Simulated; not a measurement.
# Zn2Pt: a trial structure relaxed, part 2 of 2

Where does Zn2Pt go from the start given, CaC2 type (I4/mmm, No. 139)?

DFT PBE, scalar-relativistic, plane waves, PAW. The steps go on from the part before.

## (4) Full relaxation

Input file input.yaml:

```yaml
crystal:
  lattice:
    - [-1.6470432829, 1.6470432829, 4.0910232223]
    - [1.6470432829, -1.6470432829, 4.0910232223]
    - [1.6470432829, 1.6470432829, -4.0910232223]
  atoms:
    - { symbol: Zn, position: [0.664316031, 0.664316031, 0.0] }
    - { symbol: Zn, position: [0.335683969, 0.335683969, 0.0] }
    - { symbol: Pt, position: [0.0, 0.0, 0.0] }
basis:
  ecutwfc: 420
kpoints:
  mp_grid: { grid: [20, 20, 20] }
hamiltonian:
  xc: pbe
scf:
  occupations: { method: gaussian, width: 0.1 }
output:
  forces: true
  stress: true
  eigenvalues: true
relax:
  adjacent_minimum: "off"
  f_tol: 0.01
  max_steps: 80
  cell: { stress_tol: 0.05 }
```

Started as:

```bash
> dft run input.yaml --threads 1 --pin off --max-ram 2560MiB --backend cpu --events-out ev --progress --plain --runs-dir out
```

The program printed:

```text
Warning: RAYON_NUM_THREADS=1 ignored (pool sized by the plan → 1); use --threads N
basis.fft_grid_basis auto: the FFT boxes are laid along the combinations [[1, 0, 1], [0, 1, 1], [0, 0, 1]] of the cell's own vectors, 3.294, 3.294 and 4.708 Å long. The dense box has 24×24×32 points. Along the cell's own vectors, as sized, it would have 32×32×32, 1.78 times as many. Of the 16 symmetry operations that the crystal satisfies within crystal.symmetry.tolerance (time reversal apart; of a slab, those that keep its plane) the dense box along the cell's own vectors carries 16, and the one as laid loses 12 of those. basis.fft_grid_basis: typed keeps the cell's own vectors: state it where this run's energies or levels are differenced outside the engine with another run's, or held beside a run that keeps those vectors.
Engine: dft, aarch64-unknown-linux-gnu
Pseudopotentials: kind: paw
Pseudopotential: Zn, paw, valence charge 12, recommended cutoff 420 eV (normal), Zn.paw
Pseudopotential: Pt, paw, valence charge 18, recommended cutoff 420 eV (normal), Pt.paw
Functional definition: PBE
  parameter kappa = 0.804
  parameter beta = 0.06672455060314922
  exchange = pbe_x(kappa = kappa, mu = beta*pi^2/3)
  correlation = pbe_c(beta = beta)
Crystal: 3 atoms, lattice volume = 44.392 Å³
Basis set: ecut = 420 eV, 865 PW (Γ), FFT grids on a1+a3, a2+a3, a3, exchange–correlation on 48×48×64 points (8 copies of the dense FFT grid, shifted against one another)
Bands: 26, of which v1, the nominal top of the filled ones, is band 21 counted from 1 (20 counted from 0)
Symmetry: 16 space group operations
Space group: I4/mmm (ITA 139), of the structure as read, at distance tolerance 3.5e-5 Å
k-points: 641 of 8000
Non-local potential: Zn, projectors of the file, l = 0: 2, l = 1: 2, l = 2: 3, l = 3: 1
Non-local potential: Pt, projectors of the file, l = 0: 3, l = 1: 2, l = 2: 2, l = 3: 1
PAW form: soft (Blöchl's): semilocal exchange-correlation on the pseudo side does not see the compensation charge
PAW one-centre angular grid: Zn, 590 points (default); XC on 64 Gauss nodes
PAW one-centre angular grid: Pt, 590 points (default); XC on 64 Gauss nodes
Initial density: superposition of atomic densities (neutral atoms: chi_scale 0, normalization atom), corrected by the library's trained network
Initial wavefunctions: pseudopotential atomic-orbital guess
Functional: x = pbe(κ = 0.804, μ = 0.2195149727645171), c = pbe(β = 0.06672455060314922)
SCF iter   1: F=—  HF=-19162.217898 eV  |F-HF|=—  |Δ(HF+E_count)|=         —  Δρ=2.41e-3  dr2=3.12e-3  ethr=1.77e-3  ⟨swp⟩=5.3  Hψ=68322  notcnv=0
preconditioner: auto → Kerker (q_TF=auto, 2.703 Å⁻¹)  [metal: Δε(μ)=0.003 eV  Ē_g=11.062 eV  σ=0.100 eV  W_gap=0.02  n_scr=14 (ndim 8)  ℏωp=32.5 eV  f_vac=0.000  D(μ)=0.95/eV (n_scr^D=2)]
SCF iter   2: F=—  HF=-19162.218860 eV  |F-HF|=—  |Δ(HF+E_count)|=   9.62e-4  Δρ=1.21e-3  dr2=6.25e-4  ethr=7.43e-6  ⟨swp⟩=2.3  Hψ=31912  notcnv=0
SCF iter   3: F=—  HF=-19162.218814 eV  |F-HF|=—  |Δ(HF+E_count)|=   4.64e-5  Δρ=5.45e-4  dr2=1.79e-4  ethr=1.49e-6  ⟨swp⟩=2.3  Hψ=27222  notcnv=0
SCF iter   4: F=—  HF=-19162.218787 eV  |F-HF|=—  |Δ(HF+E_count)|=   2.68e-5  Δρ=3.07e-4  dr2=2.82e-5  ethr=4.27e-7  ⟨swp⟩=2.0  Hψ=25745  notcnv=0
SCF iter   5: F=—  HF=-19162.218770 eV  |F-HF|=—  |Δ(HF+E_count)|=   1.74e-5  Δρ=1.01e-4  dr2=3.11e-6  ethr=6.72e-8  ⟨swp⟩=2.0  Hψ=24219  notcnv=0
SCF iter   6: F=—  HF=-19162.218769 eV  |F-HF|=—  |Δ(HF+E_count)|=   1.72e-7  Δρ=1.52e-5  dr2=1.18e-7  ethr=7.40e-9  ⟨swp⟩=2.4  Hψ=23826  notcnv=0
SCF iter   7: F=-19162.218769 eV  HF=-19162.218769 eV  |F-HF|=2.65e-9  |Δ(HF+E_count)|=   1.99e-8  Δρ=5.69e-6  dr2=1.01e-8  ethr=2.38e-10  ⟨swp⟩=6.1  Hψ=68286  notcnv=0
SCF 1 converged in 7 iterations: F = -19162.218769 eV  dr2 = 1.01e-8
relax step   1: F+E_penalty+E_count = -19162.21876942 eV  Δ(F+E_penalty+E_count) = +0.000e0 eV  max|allowed force component| = 4.606e-2 eV/Å  Δτ_max = 0.0000 Å  P = -0.355 GPa  Ω = 44.392 Å³  (7 SCF iters, dr2 threshold 1.00e-7 eV, accepted)
Crystal: 3 atoms, lattice volume = 44.203 Å³
Initial density: handed on by an earlier stage of this run
Initial wavefunctions: those handed on with the density
iter 1 solved again at ethr=1.14e-6 eV; its pass at ethr=3.10e-3 eV (dr2=4.80e-4 eV) is discarded
SCF iter   1: F=—  HF=-19162.220347 eV  |F-HF|=—  |Δ(HF+E_count)|=         —  Δρ=7.54e-4  dr2=3.41e-4  ethr=1.14e-6  ⟨swp⟩=2.1  Hψ=81225  notcnv=0
preconditioner: auto → Kerker (q_TF=auto, 2.705 Å⁻¹)  [metal: Δε(μ)=0.004 eV  Ē_g=11.093 eV  σ=0.100 eV  W_gap=0.02  n_scr=10 (ndim 8)  ℏωp=32.6 eV  f_vac=0.000  D(μ)=0.98/eV (n_scr^D=2)]
SCF iter   2: F=—  HF=-19162.220289 eV  |F-HF|=—  |Δ(HF+E_count)|=   5.87e-5  Δρ=3.27e-4  dr2=4.08e-5  ethr=8.12e-7  ⟨swp⟩=1.9  Hψ=17621  notcnv=0
SCF iter   3: F=—  HF=-19162.220275 eV  |F-HF|=—  |Δ(HF+E_count)|=   1.41e-5  Δρ=1.23e-4  dr2=7.12e-6  ethr=9.72e-8  ⟨swp⟩=1.1  Hψ=17291  notcnv=0
SCF iter   4: F=—  HF=-19162.220274 eV  |F-HF|=—  |Δ(HF+E_count)|=   9.76e-7  Δρ=4.80e-5  dr2=8.09e-7  ethr=1.70e-8  ⟨swp⟩=2.0  Hψ=26084  notcnv=0
SCF iter   5: F=-19162.220273 eV  HF=-19162.220273 eV  |F-HF|=1.35e-7  |Δ(HF+E_count)|=   3.14e-7  Δρ=2.40e-5  dr2=1.99e-7  ethr=7.14e-10  ⟨swp⟩=5.9  Hψ=79165  notcnv=0
SCF 2 converged in 5 iterations: F = -19162.220273 eV  dr2 = 1.99e-7
relax step   2: F+E_penalty+E_count = -19162.22027313 eV  Δ(F+E_penalty+E_count) = -1.504e-3 eV  max|allowed force component| = 3.235e-2 eV/Å  Δτ_max = 0.0030 Å  P = +0.088 GPa  Ω = 44.203 Å³  energy of the carried Pulay correction = +1.388e-4 eV  (5 SCF iters, dr2 threshold 3.00e-7 eV, accepted)
Crystal: 3 atoms, lattice volume = 44.170 Å³
iter 1 solved again at ethr=8.88e-7 eV; its pass at ethr=3.10e-3 eV (dr2=3.73e-4 eV) is discarded
SCF iter   1: F=—  HF=-19162.221298 eV  |F-HF|=—  |Δ(HF+E_count)|=         —  Δρ=9.86e-4  dr2=2.92e-4  ethr=8.88e-7  ⟨swp⟩=2.4  Hψ=95008  notcnv=0
preconditioner: auto → Kerker (q_TF=auto, 2.705 Å⁻¹)  [metal: Δε(μ)=0.004 eV  Ē_g=11.093 eV  σ=0.100 eV  W_gap=0.02  n_scr=10 (ndim 8)  ℏωp=32.6 eV  f_vac=0.000  D(μ)=1.00/eV (n_scr^D=2)]
SCF iter   2: F=—  HF=-19162.221244 eV  |F-HF|=—  |Δ(HF+E_count)|=   5.37e-5  Δρ=5.25e-4  dr2=7.71e-5  ethr=6.94e-7  ⟨swp⟩=1.0  Hψ=16666  notcnv=0
SCF iter   3: F=—  HF=-19162.221230 eV  |F-HF|=—  |Δ(HF+E_count)|=   1.34e-5  Δρ=1.29e-4  dr2=7.22e-6  ethr=1.84e-7  ⟨swp⟩=2.1  Hψ=24752  notcnv=0
SCF iter   4: F=—  HF=-19162.221230 eV  |F-HF|=—  |Δ(HF+E_count)|=   6.67e-7  Δρ=7.87e-5  dr2=1.92e-6  ethr=1.72e-8  ⟨swp⟩=2.0  Hψ=27179  notcnv=0
SCF iter   5: F=—  HF=-19162.221229 eV  |F-HF|=—  |Δ(HF+E_count)|=   7.71e-7  Δρ=2.60e-5  dr2=3.35e-7  ethr=4.58e-9  ⟨swp⟩=2.0  Hψ=23957  notcnv=0
SCF iter   6: F=-19162.221229 eV  HF=-19162.221229 eV  |F-HF|=1.53e-8  |Δ(HF+E_count)|=   6.64e-8  Δρ=6.69e-6  dr2=3.34e-8  ethr=7.14e-10  ⟨swp⟩=4.0  Hψ=57108  notcnv=0
SCF 3 converged in 6 iterations: F = -19162.221229 eV  dr2 = 3.34e-8
relax step   3: F+E_penalty+E_count = -19162.22122893 eV  Δ(F+E_penalty+E_count) = -9.558e-4 eV  max|allowed force component| = 1.144e-2 eV/Å  Δτ_max = 0.0061 Å  P = -0.074 GPa  Ω = 44.170 Å³  energy of the carried Pulay correction = +1.635e-4 eV  (6 SCF iters, dr2 threshold 3.00e-7 eV, accepted)
Crystal: 3 atoms, lattice volume = 44.134 Å³
iter 1 solved again at ethr=2.91e-8 eV; its pass at ethr=3.10e-3 eV (dr2=1.22e-5 eV) is discarded
SCF iter   1: F=—  HF=-19162.221286 eV  |F-HF|=—  |Δ(HF+E_count)|=         —  Δρ=1.56e-4  dr2=8.97e-6  ethr=2.91e-8  ⟨swp⟩=3.0  Hψ=83374  notcnv=0
preconditioner: auto → Kerker (q_TF=auto, 2.706 Å⁻¹)  [metal: Δε(μ)=0.002 eV  Ē_g=11.099 eV  σ=0.100 eV  W_gap=0.01  n_scr=10 (ndim 8)  ℏωp=32.6 eV  f_vac=0.000  D(μ)=0.99/eV (n_scr^D=2)]
SCF iter   2: F=—  HF=-19162.221277 eV  |F-HF|=—  |Δ(HF+E_count)|=   8.62e-6  Δρ=7.29e-5  dr2=1.45e-6  ethr=2.14e-8  ⟨swp⟩=2.4  Hψ=25247  notcnv=0
SCF iter   3: F=—  HF=-19162.221277 eV  |F-HF|=—  |Δ(HF+E_count)|=   3.19e-7  Δρ=2.42e-5  dr2=1.97e-7  ethr=3.45e-9  ⟨swp⟩=2.0  Hψ=23381  notcnv=0
SCF iter   4: F=—  HF=-19162.221277 eV  |F-HF|=—  |Δ(HF+E_count)|=   2.81e-9  Δρ=1.38e-5  dr2=6.15e-8  ethr=4.70e-10  ⟨swp⟩=2.0  Hψ=27055  notcnv=0
SCF iter   5: F=-19162.221277 eV  HF=-19162.221277 eV  |F-HF|=2.48e-9  |Δ(HF+E_count)|=   2.03e-8  Δρ=4.85e-6  dr2=7.70e-9  ethr=5.32e-11  ⟨swp⟩=5.0  Hψ=65879  notcnv=0
SCF 4 converged in 5 iterations: F = -19162.221277 eV  dr2 = 7.70e-9
relax step   4: F+E_penalty+E_count = -19162.22127659 eV  Δ(F+E_penalty+E_count) = -4.766e-5 eV  max|allowed force component| = 2.174e-3 eV/Å  Δτ_max = 0.0012 Å  P = +0.042 GPa  Ω = 44.134 Å³  energy of the carried Pulay correction = +1.898e-4 eV  (5 SCF iters, dr2 threshold 2.23e-8 eV, accepted)
Initial wavefunctions: pseudopotential atomic-orbital guess (no wavefunctions were taken with the density)
iter 1 solved again at ethr=5.59e-8 eV; its pass at ethr=3.10e-3 eV (dr2=2.35e-5 eV) is discarded
SCF iter   1: F=—  HF=-19162.221083 eV  |F-HF|=—  |Δ(HF+E_count)|=         —  Δρ=1.49e-4  dr2=2.70e-7  ethr=5.59e-8  ⟨swp⟩=3.0  Hψ=115567  notcnv=0
preconditioner: auto → Kerker (q_TF=auto, 2.706 Å⁻¹)  [metal: Δε(μ)=0.001 eV  Ē_g=11.099 eV  σ=0.100 eV  W_gap=0.01  n_scr=10 (ndim 8)  ℏωp=32.6 eV  f_vac=0.000  D(μ)=0.99/eV (n_scr^D=2)]
SCF iter   2: F=—  HF=-19162.221103 eV  |F-HF|=—  |Δ(HF+E_count)|=   1.96e-5  Δρ=7.82e-5  dr2=1.62e-7  ethr=6.42e-10  ⟨swp⟩=2.0  Hψ=26168  notcnv=0
SCF iter   3: F=—  HF=-19162.221109 eV  |F-HF|=—  |Δ(HF+E_count)|=   6.20e-6  Δρ=2.67e-5  dr2=1.12e-8  ethr=3.86e-10  ⟨swp⟩=2.0  Hψ=23347  notcnv=0
SCF iter   4: F=—  HF=-19162.221110 eV  |F-HF|=—  |Δ(HF+E_count)|=   8.54e-7  Δρ=1.83e-6  dr2=9.19e-10  ethr=2.67e-11  ⟨swp⟩=2.0  Hψ=27542  notcnv=0
SCF iter   5: F=—  HF=-19162.221110 eV  |F-HF|=—  |Δ(HF+E_count)|=   2.34e-9  Δρ=7.08e-7  dr2=1.40e-10  ethr=2.19e-12  ⟨swp⟩=2.0  Hψ=24677  notcnv=0
SCF iter   6: F=-19162.221110 eV  HF=-19162.221110 eV  |F-HF|=1.82e-11  |Δ(HF+E_count)|=  8.00e-11  Δρ=3.40e-7  dr2=2.96e-11  ethr=1.00e-12  ⟨swp⟩=6.0  Hψ=82416  notcnv=0
SCF 5 converged in 6 iterations: F = -19162.221110 eV  dr2 = 2.96e-11
relax step   5: F+E_penalty+E_count = -19162.22110969 eV  Δ(F+E_penalty+E_count) = +1.669e-4 eV  max|allowed force component| = 2.295e-3 eV/Å  Δτ_max = 0.0000 Å  P = +0.043 GPa  Ω = 44.134 Å³  stress off target by 4.28e-2 GPa  SCF on the basis re-selected at this cell (its energy is not comparable with the rows above)  (6 SCF iters)
basis re-selected at this cell: Δ(F+E_penalty+E_count) = +1.669e-4 eV, ΔP = +0.000 GPa vs the last step (what re-selecting the basis moved, of the pressure what is left beyond the Pulay correction that the steps carried, after the strain that the cell walked since its last selection, with what the two solves' SCF thresholds leave and, on support functions, any second-order correction that the steps lacked; it is no measure of the basis error at this ecutwfc). This SCF's stress stands 4.28e-2 GPa from its target on what of the cell is left free (relax.cell.stress_tol is 5.00e-2 GPa) and its largest allowed force component is 2.29e-3 eV/Å (relax.f_tol is 1.00e-2 eV/Å): within both
SCF converged after 6 iterations
Free energy (F): -19162.221110 eV
Harris-Foulkes:  -19162.221110 eV  (|F-HF|=1.82e-11)
Internal energy: -19162.216161 eV  (E = F + TS)
E sigma→0 (E₀):  -19162.218635 eV
Entropy (-TS):   -0.004949 eV (-1.650 meV/atom)
Fermi energy:    15.405951 eV
--- Per-component energies (eV) ---
  E_band       = -57.034493
  E_kinetic    = 901.639435
  E_local      = -4618.349479  (includes V_loc(G=0)·N_el)
  E_nonlocal   = 1424.090457
  E_hartree    = 1860.803044
  E_xc         = -537.677916
  E_vxc        = -408.794968  (∫ρ·V_xc dr)
  E_paw        = -13106.697780  (= ΣΔE_a)
  E_vpaw       = -1077.225138  (= ΣTr[D̂ρ^β])
  E_aug_tail   = -0.000532  (compensation charges beyond the density's cutoff)
  E_ewald      = -5086.023390
  E_smearing   = -0.004949  (= −TS)
  E_closure    = 0.000000  (closes the sum)
  Σ components = -19162.221110   (vs F -19162.221110, Δ=0.00e0)
--- Forces (eV/Å), atoms counted from 1 ---
  atom   1  Zn     0.00000000    -0.00000000     0.00229454
  atom   2  Zn     0.00000000    -0.00000000    -0.00229454
  atom   3  Pt    -0.00000000     0.00000000     0.00000000
  max |Σ_I F_I| component: 2.78e-17 eV/Å
--- Stress (GPa, compression-positive) ---
        0.042491       0.000000       0.000000
        0.000000       0.042491       0.000000
        0.000000      -0.000000       0.042771
  P = ⅓ Tr σ = 0.0426 GPa (0.426 kbar)
--- Band table (eV; the first three rows and the last of 641) ---
  k-point 0: bands = ["-82.7307", "-37.0116", "-36.9469", "-36.9469", "5.1437", "7.8318", "8.0042", "8.0220", "8.1497", "8.1922", "8.2893", "8.2893", "8.3926", "8.3926", "8.6753", "10.6747", "11.7406", "12.5477", "12.5477", "13.5742", "15.7492", "18.2120", "23.1013", "23.1013", "23.2284", "23.2284"]
  k-point 1: bands = ["-82.7307", "-37.0115", "-36.9478", "-36.9477", "5.2235", "7.8378", "8.0088", "8.0217", "8.1373", "8.1778", "8.2879", "8.2889", "8.3810", "8.4129", "8.6648", "10.7297", "11.7697", "12.5048", "12.5129", "13.5284", "15.9000", "18.2395", "22.1468", "22.5112", "22.6106", "22.9493"]
  k-point 2: bands = ["-82.7305", "-37.0110", "-36.9503", "-36.9502", "5.4588", "7.8563", "8.0064", "8.0200", "8.1194", "8.1501", "8.2755", "8.2880", "8.3529", "8.4575", "8.6477", "10.8824", "11.8588", "12.4044", "12.4096", "13.3883", "16.3094", "18.3281", "20.9668", "21.5349", "21.7387", "22.5183"]
  k-point 640: bands = ["-82.7307", "-37.0123", "-36.9469", "-36.9469", "7.3444", "7.3981", "7.5549", "7.5552", "8.1163", "8.1163", "8.1556", "8.4580", "8.5143", "8.5143", "8.5374", "9.0240", "11.7666", "12.9398", "13.0966", "13.0966", "13.5681", "19.2310", "19.2310", "23.8951", "24.5689", "25.5970"]
--- Relaxed structure (4 steps of the walk, 4 accepted, 1 SCFs on fresh bases) ---
  F+E_penalty+E_count = -19162.22110969 eV   max|allowed force component| = 2.295e-3 eV/Å   (the final SCF, on the basis selected at the relaxed cell)
  cell:  # Å, volume = 44.1341 Å³
    - [-1.633515100397468, 1.633515100397468, 4.13492369997376]
    - [1.633515100397468, -1.633515100397468, 4.13492369997376]
    - [1.633515100397468, 1.633515100397468, -4.13492369997376]
  atoms:
    - { symbol: Zn, position: [0.6652799081983154, 0.6652799081983154, -3.31626884621515e-35] }
    - { symbol: Zn, position: [0.33472009180168444, 0.33472009180168444, -1.8523531120812558e-35] }
    - { symbol: Pt, position: [-1.7667986932552925e-19, -1.7667986932552925e-19, -3.6541426316454145e-36] }
```

It took 3.5 min on 1 thread of Arm Neoverse V1, shared host; peak memory 0.83 GiB.

Step by step:

| step | energy from step 1 (eV/cell) | largest force component (eV/Å) | pressure (GPa) | volume (Å³) |
| --- | --- | --- | --- | --- |
| 1 | 0.0000 | 0.0461 | -0.36 | 44.39 |
| 2 | -0.0015 | 0.0323 | 0.09 | 44.20 |
| 3 | -0.0025 | 0.0114 | -0.07 | 44.17 |
| 4 | -0.0025 | 0.0022 | 0.04 | 44.13 |
| 5 | -0.0023 | 0.0023 | 0.04 | 44.13 |

Step 1 is the start. Step 5 repeats the geometry before it on a plane-wave basis chosen anew for that cell, so its energy need not be comparable with the rows above.

Lengths and angles in the start's conventional setting:

|  | before | after | change |
| --- | --- | --- | --- |
| a (Å) | 3.294 | 3.267 | -0.8 % |
| b (Å) | 3.294 | 3.267 | -0.8 % |
| c (Å) | 8.182 | 8.270 | +1.1 % |
| volume (Å³/atom) | 14.80 | 14.71 | -0.6 % |
| shortest distance (Å) | 2.689 | 2.684 | -0.2 % |
| space group (0.01 Å) | I4/mmm | I4/mmm | same |

Forces and stress were held to the start's 16 operations: a distortion of lower symmetry was not tested.

## (5) Changing settings: scf.algorithm direct_min

Input file input.yaml:

```yaml
crystal:
  lattice:
    - [-1.6335151004, 1.6335151004, 4.1349237]
    - [1.6335151004, -1.6335151004, 4.1349237]
    - [1.6335151004, 1.6335151004, -4.1349237]
  atoms:
    - { symbol: Zn, position: [0.6652799082, 0.6652799082, 0.0] }
    - { symbol: Zn, position: [0.3347200918, 0.3347200918, 0.0] }
    - { symbol: Pt, position: [0.0, 0.0, 0.0] }
basis:
  ecutwfc: 420
kpoints:
  mp_grid: { grid: [20, 20, 20] }
hamiltonian:
  xc: pbe
scf:
  occupations: { method: gaussian, width: 0.1 }
  algorithm: direct_min
output:
  forces: true
  eigenvalues: true
  stress: true
```

Started as:

```bash
> dft run input.yaml --threads 1 --pin off --max-ram 2560MiB --backend cpu --events-out ev --progress --plain --runs-dir out
```

The program printed (excerpt; [...] marks lines left out):

```text
Warning: RAYON_NUM_THREADS=1 ignored (pool sized by the plan → 1); use --threads N
[...]
[... 4 set-up lines as earlier in the session ...]
[...]
Crystal: 3 atoms, lattice volume = 44.134 Å³
Basis set: ecut = 420 eV, 865 PW (Γ), FFT grids on a1+a3, a2+a3, a3, exchange–correlation on 48×48×64 points (8 copies of the dense FFT grid, shifted against one another)
Bands: 26, of which v1, the nominal top of the filled ones, is band 21 counted from 1 (20 counted from 0)
[... 2 set-up lines as earlier in the session ...]
k-points: 641 of 8000
[...]
SCF converged after 6 iterations
Stability not checked: this state was not tested for a lower state beside it, because a direct minimisation reached the state, and no test of it is asked (direct_minimisation; see scf.lower_state_search)
Free energy (F): -19162.221110 eV
[...]
E sigma→0 (E₀):  -19162.218635 eV
Entropy (-TS):   -0.004949 eV (-1.650 meV/atom)
Fermi energy:    15.405949 eV
[...]
--- Forces (eV/Å), atoms counted from 1 ---
  atom   1  Zn    -0.00000000     0.00000000     0.00230207
  atom   2  Zn     0.00000000     0.00000000    -0.00230207
  atom   3  Pt     0.00000000     0.00000000     0.00000000
[...]
--- Stress (GPa, compression-positive) ---
        0.042500       0.000000      -0.000000
        0.000000       0.042500       0.000000
       -0.000000      -0.000000       0.042753
  P = ⅓ Tr σ = 0.0426 GPa (0.426 kbar)
--- Band table (eV; the first three rows and the last of 641) ---
[... band rows left out ...]
[...]
```

Wall time 2.6 min (1 thread of Arm Neoverse V1, shared host); peak memory 1.7 GiB.

```
    run     ending  energy change  pressure (GPa)  gap (eV)  force (eV/Å)  cycles     time
 step 4  converged              0             0.0      0.00          0.00       -  3.5 min
variant  converged   0.0 meV/atom             0.0      0.00          0.00       6  2.6 min
```

The changed solver doesn't alter the result here (within 0.5 meV/atom).

## (6) Results

The summary covers parts 1 to 2. Changes of volume or cell count from the first structure of part 1.

Formation energies count from the elements, computed with the same settings in runs not shown here.

| quantity | value |
| --- | --- |
| cell (conventional) | a = 3.267 Å, b = 3.267 Å, c = 8.270 Å, α = 90.00°, β = 90.00°, γ = 90.00° |
| space group | I4/mmm (No. 139) |
| volume | 14.71 Å³/atom |
| gap on the mesh | none (metal) |
| formation energy from the elements | -0.380 eV/atom |

The space group stayed I4/mmm, and from the first guess the volume went from 15.22 to 14.71 Å³/atom. With -0.38 eV/atom it lies under the elements, which doesn't yet make it stable against other compounds of them. The runs treat Pt without spin-orbit coupling. Where forces pass 15 eV/Å atoms stand far too close, the PAW spheres overlap strongly and those numbers are rough.
